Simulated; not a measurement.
# Sc2BTe4Br: a trial structure relaxed, part 2 of 3

Aim: relax a trial structure of Sc2BTe4Br and see where it ends.

DFT PBE, scalar-relativistic, plane waves, PAW.

## (3) Coarse relaxation

input.yaml: that of step 2 with these lines changed.

```diff
@@ -27 +27,6 @@
   eigenvalues: true
+relax:
+  adjacent_minimum: "off"
+  f_tol: 0.04
+  max_steps: 70
+  cell: { stress_tol: 0.4 }
```

On the command line:

```
$ dft run input.yaml --threads 1 --pin off --max-ram 2560MiB --backend cpu --events-out ev --progress --plain --runs-dir out
```

Standard output:

```text
Warning: RAYON_NUM_THREADS=1 ignored (pool sized by the plan → 1); use --threads N
Engine: dft, x86_64-unknown-linux-gnu
Pseudopotentials: kind: paw
Pseudopotential: Sc, paw, valence charge 11, recommended cutoff 420 eV (normal), Sc.paw
Pseudopotential: B, paw, valence charge 3, recommended cutoff 420 eV (normal), B.paw
Pseudopotential: Te, paw, valence charge 16, recommended cutoff 420 eV (normal), Te.paw
Pseudopotential: Br, paw, valence charge 7, recommended cutoff 420 eV (normal), Br.paw
Functional definition: PBE
  parameter kappa = 0.804
  parameter beta = 0.06672455060314922
  exchange = pbe_x(kappa = kappa, mu = beta*pi^2/3)
  correlation = pbe_c(beta = beta)
Crystal: 8 atoms, lattice volume = 214.300 Å³
Basis set: ecut = 420 eV, 4181 PW (Γ), exchange–correlation on 90×90×72 points (8 copies of the dense FFT grid, shifted against one another)
Bands: 58, of which v1, the nominal top of the filled ones, is band 48 counted from 1 (47 counted from 0)
Symmetry: 16 space group operations
Space group: P4/mmm (ITA 123), of the structure as read, at distance tolerance 6.0e-5 Å
k-points: 18 of 64
Non-local potential: Sc, projectors of the file, l = 0: 3, l = 1: 2, l = 2: 3, l = 3: 1
Non-local potential: B, projectors of the file, l = 0: 2, l = 1: 2, l = 2: 1
Non-local potential: Te, projectors of the file, l = 0: 2, l = 1: 2, l = 2: 2, l = 3: 2
Non-local potential: Br, projectors of the file, l = 0: 2, l = 1: 2, l = 2: 2
PAW form: soft (Blöchl's): semilocal exchange-correlation on the pseudo side does not see the compensation charge
PAW one-centre angular grid: Sc, 590 points (default); XC on 64 Gauss nodes
PAW one-centre angular grid: B, 110 points (default); XC on 64 Gauss nodes
PAW one-centre angular grid: Te, 590 points (default); XC on 64 Gauss nodes
PAW one-centre angular grid: Br, 110 points (default); XC on 64 Gauss nodes
Initial density: superposition of atomic densities (neutral atoms: chi_scale 0, normalization atom), corrected by the library's trained network
Initial wavefunctions: pseudopotential atomic-orbital guess
Functional: x = pbe(κ = 0.804, μ = 0.2195149727645171), c = pbe(β = 0.06672455060314922)
SCF iter   1: F=—  HF=-35103.770596 eV  |F-HF|=—  |Δ(HF+E_count)|=         —  Δρ=1.14e-2  dr2=2.20e-1  ethr=1.77e-3  ⟨swp⟩=6.3  Hψ=4886  notcnv=0
preconditioner: auto → LDOS  [metal: Δε(μ)=0.021 eV  Ē_g=7.530 eV  σ=0.100 eV  W_gap=0.12  n_scr=46 (ndim 8)  ℏωp=16.0 eV  f_vac=0.116  D(μ)=12.54/eV (n_scr^D=120)  β→1.0]
SCF iter   2: F=—  HF=-35103.818056 eV  |F-HF|=—  |Δ(HF+E_count)|=   4.75e-2  Δρ=8.25e-3  dr2=3.21e-1  ethr=2.29e-4  ⟨swp⟩=2.8  Hψ=2256  notcnv=0  defer=47
SCF iter   3: F=—  HF=-35103.766158 eV  |F-HF|=—  |Δ(HF+E_count)|=   5.19e-2  Δρ=3.87e-3  dr2=4.97e-2  ethr=2.29e-4  ⟨swp⟩=2.0  Hψ=1948  notcnv=0  defer=47
SCF iter   4: F=—  HF=-35103.763177 eV  |F-HF|=—  |Δ(HF+E_count)|=   2.98e-3  Δρ=2.08e-3  dr2=1.86e-2  ethr=5.18e-5  ⟨swp⟩=3.0  Hψ=2132  notcnv=0  defer=47
SCF iter   5: F=—  HF=-35103.760535 eV  |F-HF|=—  |Δ(HF+E_count)|=   2.64e-3  Δρ=1.04e-3  dr2=5.49e-3  ethr=1.93e-5  ⟨swp⟩=3.0  Hψ=2006  notcnv=0  defer=47
SCF iter   6: F=—  HF=-35103.760199 eV  |F-HF|=—  |Δ(HF+E_count)|=   3.36e-4  Δρ=3.70e-4  dr2=6.48e-4  ethr=5.72e-6  ⟨swp⟩=2.0  Hψ=1140  notcnv=0  defer=47
SCF iter   7: F=—  HF=-35103.760134 eV  |F-HF|=—  |Δ(HF+E_count)|=   6.49e-5  Δρ=1.34e-4  dr2=6.71e-5  ethr=6.75e-7  ⟨swp⟩=2.0  Hψ=1252  notcnv=0  defer=47
SCF iter   8: F=—  HF=-35103.760091 eV  |F-HF|=—  |Δ(HF+E_count)|=   4.28e-5  Δρ=5.65e-5  dr2=1.32e-5  ethr=6.99e-8  ⟨swp⟩=1.7  Hψ=1091  notcnv=0  defer=47
SCF iter   9: F=—  HF=-35103.760092 eV  |F-HF|=—  |Δ(HF+E_count)|=   3.92e-7  Δρ=2.03e-5  dr2=1.62e-6  ethr=1.37e-8  ⟨swp⟩=2.0  Hψ=1275  notcnv=0  defer=47
SCF iter  10: F=—  HF=-35103.760092 eV  |F-HF|=—  |Δ(HF+E_count)|=   1.05e-7  Δρ=9.69e-6  dr2=3.63e-7  ethr=1.69e-9  ⟨swp⟩=2.0  Hψ=1401  notcnv=0  defer=47
SCF iter  11: F=-35103.760092 eV  HF=-35103.760092 eV  |F-HF|=2.08e-8  |Δ(HF+E_count)|=   2.49e-8  Δρ=3.69e-6  dr2=3.91e-8  ethr=1.04e-10  ⟨swp⟩=11.2  Hψ=4519  notcnv=0
SCF 1 converged in 11 iterations: F = -35103.760092 eV  dr2 = 3.91e-8
relax step   1: F+E_penalty+E_count = -35103.76009165 eV  Δ(F+E_penalty+E_count) = +0.000e0 eV  max|allowed force component| = 2.087e1 eV/Å  Δτ_max = 0.0000 Å  P = +47.667 GPa  Ω = 214.300 Å³  (11 SCF iters, dr2 threshold 1.00e-7 eV, accepted)
Crystal: 8 atoms, lattice volume = 226.485 Å³
Basis set: ecut = 420 eV, 4401 PW (Γ), exchange–correlation on 90×90×72 points (8 copies of the dense FFT grid, shifted against one another)
Initial density: handed on by an earlier stage of this run
Initial wavefunctions: those handed on with the density
SCF iter   1: F=—  HF=-35119.298294 eV  |F-HF|=—  |Δ(HF+E_count)|=         —  Δρ=4.56e-2  dr2=1.35e1  ethr=3.10e-3  ⟨swp⟩=8.4  Hψ=4732  notcnv=0
preconditioner: auto → LDOS  [metal: Δε(μ)=0.030 eV  Ē_g=7.022 eV  σ=0.100 eV  W_gap=0.17  n_scr=46 (ndim 8)  ℏωp=15.2 eV  f_vac=0.124  D(μ)=7.09/eV (n_scr^D=46)  β→1.0]
SCF iter   2: F=—  HF=-35119.387576 eV  |F-HF|=—  |Δ(HF+E_count)|=   8.93e-2  Δρ=6.40e-2  dr2=1.97e1  ethr=3.10e-3  ⟨swp⟩=4.7  Hψ=2918  notcnv=0  defer=38
SCF iter   3: F=—  HF=-35117.346953 eV  |F-HF|=—  |Δ(HF+E_count)|=    2.04e0  Δρ=1.11e-2  dr2=7.11e-1  ethr=3.10e-3  ⟨swp⟩=4.3  Hψ=2525  notcnv=0  defer=38
SCF iter   4: F=—  HF=-35117.365027 eV  |F-HF|=—  |Δ(HF+E_count)|=   1.81e-2  Δρ=9.77e-3  dr2=5.66e-1  ethr=7.41e-4  ⟨swp⟩=3.2  Hψ=1586  notcnv=1  defer=32
SCF iter   5: F=—  HF=-35117.312149 eV  |F-HF|=—  |Δ(HF+E_count)|=   5.29e-2  Δρ=3.05e-3  dr2=4.47e-2  ethr=5.90e-4  ⟨swp⟩=2.6  Hψ=1354  notcnv=0  defer=30
SCF iter   6: F=—  HF=-35117.308638 eV  |F-HF|=—  |Δ(HF+E_count)|=   3.51e-3  Δρ=7.34e-4  dr2=1.56e-3  ethr=4.66e-5  ⟨swp⟩=2.0  Hψ=1238  notcnv=0  defer=30
SCF iter   7: F=—  HF=-35117.308709 eV  |F-HF|=—  |Δ(HF+E_count)|=   7.11e-5  Δρ=2.89e-4  dr2=2.23e-4  ethr=1.63e-6  ⟨swp⟩=2.1  Hψ=1525  notcnv=0  defer=30
SCF iter   8: F=—  HF=-35117.308695 eV  |F-HF|=—  |Δ(HF+E_count)|=   1.45e-5  Δρ=3.12e-4  dr2=5.12e-4  ethr=2.32e-7  ⟨swp⟩=2.8  Hψ=2143  notcnv=0  defer=30
SCF iter   9: F=—  HF=-35117.308659 eV  |F-HF|=—  |Δ(HF+E_count)|=   3.60e-5  Δρ=8.58e-5  dr2=3.16e-5  ethr=2.32e-7  ⟨swp⟩=2.0  Hψ=1234  notcnv=0  defer=30
SCF iter  10: F=—  HF=-35117.308659 eV  |F-HF|=—  |Δ(HF+E_count)|=   5.54e-7  Δρ=4.92e-5  dr2=1.62e-5  ethr=3.30e-8  ⟨swp⟩=2.1  Hψ=1322  notcnv=0  defer=30
SCF iter  11: F=—  HF=-35117.308658 eV  |F-HF|=—  |Δ(HF+E_count)|=   1.32e-6  Δρ=1.36e-5  dr2=8.85e-7  ethr=1.69e-8  ⟨swp⟩=2.0  Hψ=1194  notcnv=0  defer=30
SCF iter  12: F=-35117.308658 eV  HF=-35117.308658 eV  |F-HF|=2.24e-7  |Δ(HF+E_count)|=   6.00e-8  Δρ=7.94e-6  dr2=2.76e-7  ethr=8.33e-10  ⟨swp⟩=12.9  Hψ=4582  notcnv=0
SCF 2 converged in 12 iterations: F = -35117.308658 eV  dr2 = 2.76e-7
relax step   2: F+E_penalty+E_count = -35117.30865773 eV  Δ(F+E_penalty+E_count) = -1.355e1 eV  max|allowed force component| = 4.298e0 eV/Å  Δτ_max = 0.1904 Å  P = +27.936 GPa  Ω = 226.485 Å³  energy of the carried Pulay correction = -3.394e-3 eV  (12 SCF iters, dr2 threshold 8.00e-7 eV, accepted)
Crystal: 8 atoms, lattice volume = 249.218 Å³
Basis set: ecut = 420 eV, 4901 PW (Γ), exchange–correlation on 90×90×72 points (8 copies of the dense FFT grid, shifted against one another)
SCF iter   1: F=—  HF=-35122.511430 eV  |F-HF|=—  |Δ(HF+E_count)|=         —  Δρ=1.90e-2  dr2=3.29e0  ethr=3.10e-3  ⟨swp⟩=9.3  Hψ=4629  notcnv=0
preconditioner: auto → LDOS  [metal: Δε(μ)=0.020 eV  Ē_g=6.721 eV  σ=0.100 eV  W_gap=0.11  n_scr=46 (ndim 8)  ℏωp=14.5 eV  f_vac=0.142  D(μ)=12.23/eV (n_scr^D=112)  β→1.0]
SCF iter   2: F=—  HF=-35122.047455 eV  |F-HF|=—  |Δ(HF+E_count)|=   4.64e-1  Δρ=1.24e-2  dr2=7.62e-1  ethr=3.10e-3  ⟨swp⟩=2.9  Hψ=1670  notcnv=0  defer=32
SCF iter   3: F=—  HF=-35122.022172 eV  |F-HF|=—  |Δ(HF+E_count)|=   2.53e-2  Δρ=3.89e-3  dr2=9.09e-2  ethr=7.94e-4  ⟨swp⟩=2.9  Hψ=1762  notcnv=0  defer=32
SCF iter   4: F=—  HF=-35122.013530 eV  |F-HF|=—  |Δ(HF+E_count)|=   8.64e-3  Δρ=2.19e-3  dr2=2.42e-2  ethr=9.47e-5  ⟨swp⟩=2.0  Hψ=1920  notcnv=0  defer=32
SCF iter   5: F=—  HF=-35122.010754 eV  |F-HF|=—  |Δ(HF+E_count)|=   2.78e-3  Δρ=1.24e-3  dr2=7.58e-3  ethr=2.52e-5  ⟨swp⟩=2.3  Hψ=1437  notcnv=0  defer=30
SCF iter   6: F=—  HF=-35122.010635 eV  |F-HF|=—  |Δ(HF+E_count)|=   1.18e-4  Δρ=5.53e-4  dr2=1.32e-3  ethr=7.90e-6  ⟨swp⟩=1.8  Hψ=1079  notcnv=0  defer=30
SCF iter   7: F=—  HF=-35122.010509 eV  |F-HF|=—  |Δ(HF+E_count)|=   1.26e-4  Δρ=1.22e-4  dr2=5.58e-5  ethr=1.38e-6  ⟨swp⟩=3.0  Hψ=2100  notcnv=0  defer=30
SCF iter   8: F=—  HF=-35122.010408 eV  |F-HF|=—  |Δ(HF+E_count)|=   1.01e-4  Δρ=3.38e-5  dr2=4.69e-6  ethr=5.82e-8  ⟨swp⟩=2.0  Hψ=1492  notcnv=0  defer=30
SCF iter   9: F=—  HF=-35122.010409 eV  |F-HF|=—  |Δ(HF+E_count)|=   6.09e-7  Δρ=1.63e-5  dr2=1.79e-6  ethr=8.33e-10  ⟨swp⟩=12.8  Hψ=4967  notcnv=0
SCF iter  10: F=-35122.010409 eV  HF=-35122.010409 eV  |F-HF|=2.24e-7  |Δ(HF+E_count)|=   6.52e-9  Δρ=6.53e-6  dr2=2.50e-7  ethr=8.33e-10  ⟨swp⟩=4.1  Hψ=3222  notcnv=0
the search or the solves at the SCF's close seem to have found levels that the self-consistency loop had missed (the run counts 1). By its estimate they hold under 1e-12 electrons; where the run keeps them, the occupations were computed again with them
SCF 3 converged in 10 iterations: F = -35122.010409 eV  dr2 = 2.50e-7
relax step   3: F+E_penalty+E_count = -35122.01040882 eV  Δ(F+E_penalty+E_count) = -4.702e0 eV  max|allowed force component| = 2.377e0 eV/Å  Δτ_max = 0.0141 Å  P = +16.665 GPa  Ω = 249.218 Å³  energy of the carried Pulay correction = -9.252e-3 eV  (10 SCF iters, dr2 threshold 8.00e-7 eV, accepted)
[... from here on, the SCF cycles and remarks between the steps are left out ...]
relax step   4: F+E_penalty+E_count = -35124.84632735 eV  Δ(F+E_penalty+E_count) = -2.836e0 eV  max|allowed force component| = 7.699e-1 eV/Å  Δτ_max = 0.0223 Å  P = +9.039 GPa  Ω = 273.123 Å³  energy of the carried Pulay correction = -1.483e-2 eV  (10 SCF iters, dr2 threshold 8.00e-7 eV, accepted)
relax step   5: F+E_penalty+E_count = -35126.24794943 eV  Δ(F+E_penalty+E_count) = -1.402e0 eV  max|allowed force component| = 3.306e-1 eV/Å  Δτ_max = 0.0077 Å  P = +3.627 GPa  Ω = 297.687 Å³  energy of the carried Pulay correction = -2.003e-2 eV  (9 SCF iters, dr2 threshold 8.00e-7 eV, accepted)
relax step   6: F+E_penalty+E_count = -35126.59854338 eV  Δ(F+E_penalty+E_count) = -3.506e-1 eV  max|allowed force component| = 8.498e-2 eV/Å  Δτ_max = 0.0063 Å  P = +0.481 GPa  Ω = 315.751 Å³  energy of the carried Pulay correction = -2.355e-2 eV  (9 SCF iters, dr2 threshold 8.00e-7 eV, accepted)
relax step   7: F+E_penalty+E_count = -35126.60649749 eV  Δ(F+E_penalty+E_count) = -7.954e-3 eV  max|allowed force component| = 2.404e-2 eV/Å  Δτ_max = 0.0021 Å  P = +0.019 GPa  Ω = 318.445 Å³  energy of the carried Pulay correction = -2.405e-2 eV  (7 SCF iters, dr2 threshold 8.00e-7 eV, accepted)
relax step   8: F+E_penalty+E_count = -35126.90499352 eV  Δ(F+E_penalty+E_count) = -2.985e-1 eV  max|allowed force component| = 2.308e-2 eV/Å  Δτ_max = 0.0000 Å  P = +1.544 GPa  Ω = 318.445 Å³  stress off target by 2.16e0 GPa  SCF on the basis re-selected at this cell (its energy is not comparable with the rows above)  (9 SCF iters)
relax step   9: F+E_penalty+E_count = -35126.99018459 eV  Δ(F+E_penalty+E_count) = -8.519e-2 eV  max|allowed force component| = 6.558e-2 eV/Å  Δτ_max = 0.0032 Å  P = +0.564 GPa  Ω = 328.910 Å³  energy of the carried Pulay correction = -1.327e-3 eV  (8 SCF iters, dr2 threshold 8.00e-7 eV, accepted)
relax step  10: F+E_penalty+E_count = -35127.00717032 eV  Δ(F+E_penalty+E_count) = -1.699e-2 eV  max|allowed force component| = 5.950e-2 eV/Å  Δτ_max = 0.0085 Å  P = -0.155 GPa  Ω = 338.241 Å³  energy of the carried Pulay correction = -2.549e-3 eV  (8 SCF iters, dr2 threshold 8.00e-7 eV, accepted)
relax step  11: F+E_penalty+E_count = -35127.00923818 eV  Δ(F+E_penalty+E_count) = -2.068e-3 eV  max|allowed force component| = 6.565e-3 eV/Å  Δτ_max = 0.0044 Å  P = +0.028 GPa  Ω = 335.662 Å³  energy of the carried Pulay correction = -2.209e-3 eV  (7 SCF iters, dr2 threshold 2.21e-7 eV, accepted)
Basis set: ecut = 420 eV, 6561 PW (Γ), exchange–correlation on 120×120×72 points (8 copies of the dense FFT grid, shifted against one another)
iter 1 solved again at ethr=4.44e-7 eV; its pass at ethr=3.10e-3 eV (dr2=4.26e-4 eV) is discarded
SCF iter   1: F=—  HF=-35127.003859 eV  |F-HF|=—  |Δ(HF+E_count)|=         —  Δρ=2.08e-4  dr2=5.69e-6  ethr=4.44e-7  ⟨swp⟩=3.6  Hψ=6661  notcnv=0
preconditioner: auto → LDOS  [metal: Δε(μ)=0.026 eV  Ē_g=5.301 eV  σ=0.100 eV  W_gap=0.14  n_scr=66 (ndim 8)  ℏωp=12.5 eV  f_vac=0.172  D(μ)=10.35/eV (n_scr^D=70)  β→1.0]
SCF iter   2: F=—  HF=-35127.011311 eV  |F-HF|=—  |Δ(HF+E_count)|=   7.45e-3  Δρ=1.82e-5  dr2=3.40e-6  ethr=5.93e-9  ⟨swp⟩=2.9  Hψ=1985  notcnv=0
SCF iter   3: F=—  HF=-35127.011307 eV  |F-HF|=—  |Δ(HF+E_count)|=   4.25e-6  Δρ=7.53e-6  dr2=2.15e-7  ethr=3.54e-9  ⟨swp⟩=2.4  Hψ=1576  notcnv=0
SCF iter   4: F=—  HF=-35127.011311 eV  |F-HF|=—  |Δ(HF+E_count)|=   4.32e-6  Δρ=2.78e-6  dr2=6.92e-8  ethr=2.24e-10  ⟨swp⟩=2.0  Hψ=1413  notcnv=0
SCF iter   5: F=-35127.011311 eV  HF=-35127.011311 eV  |F-HF|=3.64e-11  |Δ(HF+E_count)|=   3.02e-8  Δρ=1.04e-6  dr2=4.93e-9  ethr=5.33e-12  ⟨swp⟩=4.9  Hψ=4499  notcnv=0
SCF 12 converged in 5 iterations: F = -35127.011311 eV  dr2 = 4.93e-9
relax step  12: F+E_penalty+E_count = -35127.01131085 eV  Δ(F+E_penalty+E_count) = -2.073e-3 eV  max|allowed force component| = 6.700e-3 eV/Å  Δτ_max = 0.0000 Å  P = +0.024 GPa  Ω = 335.662 Å³  stress off target by 3.21e-2 GPa  SCF on the basis re-selected at this cell (its energy is not comparable with the rows above)  (5 SCF iters)
basis re-selected at this cell: Δ(F+E_penalty+E_count) = -2.073e-3 eV, ΔP = -0.003 GPa vs the last step (what re-selecting the basis moved, of the pressure what is left beyond the Pulay correction that the steps carried, after the strain that the cell walked since its last selection, with what the two solves' SCF thresholds leave and, on support functions, any second-order correction that the steps lacked; it is no measure of the basis error at this ecutwfc). The dense FFT grid was sized anew with the basis: this SCF ran on 60×60×36 points, the steps before it on 54×54×36, so part of this shift can come from that change (see relax.cell in the input reference). This SCF's stress stands 3.21e-2 GPa from its target on what of the cell is left free (relax.cell.stress_tol is 4.00e-1 GPa) and its largest allowed force component is 6.70e-3 eV/Å (relax.f_tol is 4.00e-2 eV/Å): within both
SCF converged after 5 iterations
Free energy (F): -35127.011311 eV
Harris-Foulkes:  -35127.011311 eV  (|F-HF|=3.64e-11)
Internal energy: -35126.959550 eV  (E = F + TS)
E sigma→0 (E₀):  -35126.985431 eV
Entropy (-TS):   -0.051760 eV (-6.470 meV/atom)
Fermi energy:    4.020842 eV
--- Per-component energies (eV) ---
  E_band       = -1829.021318
  E_kinetic    = 1409.783796
  E_local      = -10511.679254  (includes V_loc(G=0)·N_el)
  E_nonlocal   = -985.746692
  E_hartree    = 5415.802314
  E_xc         = -993.707819
  E_vxc        = -804.509056  (∫ρ·V_xc dr)
  E_paw        = -22886.769147  (= ΣΔE_a)
  E_vpaw       = -1768.477550  (= ΣTr[D̂ρ^β])
  E_aug_tail   = -0.000747  (compensation charges beyond the density's cutoff)
  E_ewald      = -6574.642001
  E_smearing   = -0.051760  (= −TS)
  E_closure    = -0.000000  (closes the sum)
  Σ components = -35127.011311   (vs F -35127.011311, Δ=0.00e0)
--- Forces (eV/Å), atoms counted from 1 ---
  atom   1  Sc    -0.00000000    -0.00000000     0.00000000
  atom   2  Sc     0.00000000    -0.00000000     0.00000000
  atom   3  B      0.00000000     0.00000000     0.00000000
  atom   4  Te    -0.00670017     0.00000000     0.00000000
  atom   5  Te     0.00670017    -0.00000000     0.00000000
  atom   6  Te    -0.00000000    -0.00670017     0.00000000
  atom   7  Te     0.00000000     0.00670017     0.00000000
  atom   8  Br     0.00000000     0.00000000     0.00000000
  max |Σ_I F_I| component: 8.67e-19 eV/Å
--- Stress (GPa, compression-positive) ---
        0.020606       0.000000       0.000000
        0.000000       0.020606       0.000000
        0.000000       0.000000       0.032091
  P = ⅓ Tr σ = 0.0244 GPa (0.244 kbar)
--- Band table (eV; the first three rows and the last of 18) ---
  k-point 0: bands = ["-47.3574", "-45.0175", "-32.7994", "-32.7991", "-32.6978", "-32.6978", "-32.6671", "-32.6671", "-32.6596", "-32.6581", "-32.6570", "-32.6542", "-32.6169", "-32.6169", "-32.5307", "-32.5307", "-32.5292", "-32.5275", "-32.5273", "-32.5265", "-32.5228", "-32.5228", "-26.0700", "-26.0700", "-25.8838", "-23.8160", "-23.8160", "-23.5285", "-12.7672", "-7.8439", "-7.4630", "-5.6787", "-5.6787", "-1.9428", "-1.0852", "-0.4071", "-0.4071", "-0.1114", "0.4100", "1.6838", "1.6912", "1.6912", "1.9413", "2.6656", "3.3876", "3.3876", "3.9649", "3.9883", "3.9883", "4.3046", "4.3296", "4.3296", "4.4206", "4.6585", "4.8024", "5.5821", "6.2424", "6.2424"]
  k-point 1: bands = ["-47.3574", "-45.0175", "-32.7994", "-32.7991", "-32.6978", "-32.6978", "-32.6671", "-32.6671", "-32.6595", "-32.6581", "-32.6570", "-32.6542", "-32.6169", "-32.6169", "-32.5307", "-32.5307", "-32.5292", "-32.5275", "-32.5273", "-32.5265", "-32.5228", "-32.5228", "-26.0697", "-26.0697", "-25.8928", "-23.8159", "-23.8159", "-23.5291", "-12.6262", "-7.8138", "-7.4403", "-5.6485", "-5.6485", "-1.9499", "-1.6885", "-0.5204", "-0.5204", "-0.3761", "0.4300", "1.6619", "1.6619", "1.7393", "1.8428", "2.2758", "2.6719", "2.6719", "3.8230", "4.0732", "4.3280", "4.4372", "4.5457", "4.5457", "4.6870", "4.8507", "4.8507", "6.0321", "6.0321", "6.6707"]
  k-point 2: bands = ["-47.3574", "-45.0176", "-32.7994", "-32.7991", "-32.6978", "-32.6978", "-32.6671", "-32.6671", "-32.6596", "-32.6581", "-32.6571", "-32.6542", "-32.6169", "-32.6169", "-32.5307", "-32.5307", "-32.5291", "-32.5274", "-32.5273", "-32.5265", "-32.5227", "-32.5227", "-26.0695", "-26.0695", "-25.9019", "-23.8158", "-23.8158", "-23.5298", "-12.4773", "-7.7832", "-7.4173", "-5.6176", "-5.6176", "-2.6452", "-1.2141", "-0.8789", "-0.6271", "-0.6271", "0.4502", "1.6630", "1.6630", "1.7973", "1.9141", "1.9487", "2.2277", "2.2277", "2.9739", "4.1654", "4.3504", "4.4542", "4.7160", "5.2093", "5.2093", "5.2738", "5.2738", "5.6042", "5.6042", "6.6936"]
  k-point 17: bands = ["-47.3574", "-45.0175", "-32.8025", "-32.8025", "-32.7003", "-32.6950", "-32.6640", "-32.6638", "-32.6575", "-32.6575", "-32.6569", "-32.6569", "-32.6175", "-32.6164", "-32.5311", "-32.5303", "-32.5283", "-32.5283", "-32.5269", "-32.5269", "-32.5235", "-32.5218", "-26.0695", "-26.0695", "-25.9019", "-23.8159", "-23.8159", "-23.5298", "-12.4772", "-7.5176", "-7.5176", "-6.1957", "-5.4268", "-2.6582", "-1.1667", "-0.6434", "-0.6434", "0.3594", "0.3594", "0.7126", "1.3529", "1.3529", "2.3728", "2.4338", "3.4055", "3.4946", "3.4946", "3.6539", "3.7982", "4.1276", "4.3712", "4.5621", "4.5621", "4.5868", "4.6260", "5.2760", "5.2760", "6.2925"]
--- Relaxed structure (10 steps of the walk, 10 accepted, 2 SCFs on fresh bases) ---
  F+E_penalty+E_count = -35127.01131085 eV   max|allowed force component| = 6.700e-3 eV/Å   (the final SCF, on the basis selected at the relaxed cell)
  cell:  # Å, volume = 335.6619 Å³
    - [8.2095473323051, -1.482378483743324e-33, 0.0]
    - [6.141282289793771e-33, 8.2095473323051, 0.0]
    - [0.0, 0.0, 4.980393805359419]
  atoms:
    - { symbol: Sc, position: [8.238575198383198e-20, -2.4715725595148897e-20, 0.0] }
    - { symbol: Sc, position: [0.5, 0.5, 0.0] }
    - { symbol: B, position: [8.2385751983826e-20, -2.471572559514868e-20, 0.49999999999999994] }
    - { symbol: Te, position: [0.330988609880962, -2.4715725595148214e-20, 0.0] }
    - { symbol: Te, position: [0.6690113901190381, -2.4715725595148648e-20, 0.0] }
    - { symbol: Te, position: [8.238575198382919e-20, 0.330988609880962, 0.0] }
    - { symbol: Te, position: [8.238575198382921e-20, 0.6690113901190381, 0.0] }
    - { symbol: Br, position: [0.5, 0.5, 0.49999999999999994] }
```

It took 4.7 min on 1 thread of Intel Xeon Platinum 8259CL at 2.50GHz (Skylake/Cascade Lake), shared host; peak memory 0.75 GiB.

The steps of the relaxation:

```
step  E - E(step 1) (eV/cell)  largest force component (eV/Å)  pressure (GPa)  volume (Å³)
   1                   0.0000                         20.8662           47.67       214.30
   2                 -13.5486                          4.2980           27.94       226.49
   3                 -18.2503                          2.3765           16.67       249.22
   4                 -21.0862                          0.7699            9.04       273.12
   5                 -22.4879                          0.3306            3.63       297.69
   6                 -22.8385                          0.0850            0.48       315.75
   7                 -22.8464                          0.0240            0.02       318.45
   8                 -23.1449                          0.0231            1.54       318.45
   9                 -23.2301                          0.0656            0.56       328.91
  10                 -23.2471                          0.0595           -0.16       338.24
  11                 -23.2491                          0.0066            0.03       335.66
  12                 -23.2512                          0.0067            0.02       335.66
```

Step 1 is the start. Steps 8, 12 each repeat the geometry before them on a plane-wave basis chosen anew, so the energy can jump there without any move.

|  | before | after | change |
| --- | --- | --- | --- |
| a (Å) | 6.580 | 8.210 | +24.8 % |
| b (Å) | 6.580 | 8.210 | +24.8 % |
| c (Å) | 4.950 | 4.980 | +0.6 % |
| volume (Å³/atom) | 26.79 | 41.96 | +56.6 % |
| shortest distance (Å) | 1.936 | 2.490 | +28.6 % |
| space group (0.01 Å) | P4/mmm | P4/mmm | same |

Forces and stress were held to the start's 16 operations: a distortion of lower symmetry was not tested.

[end of part 2 of 3]
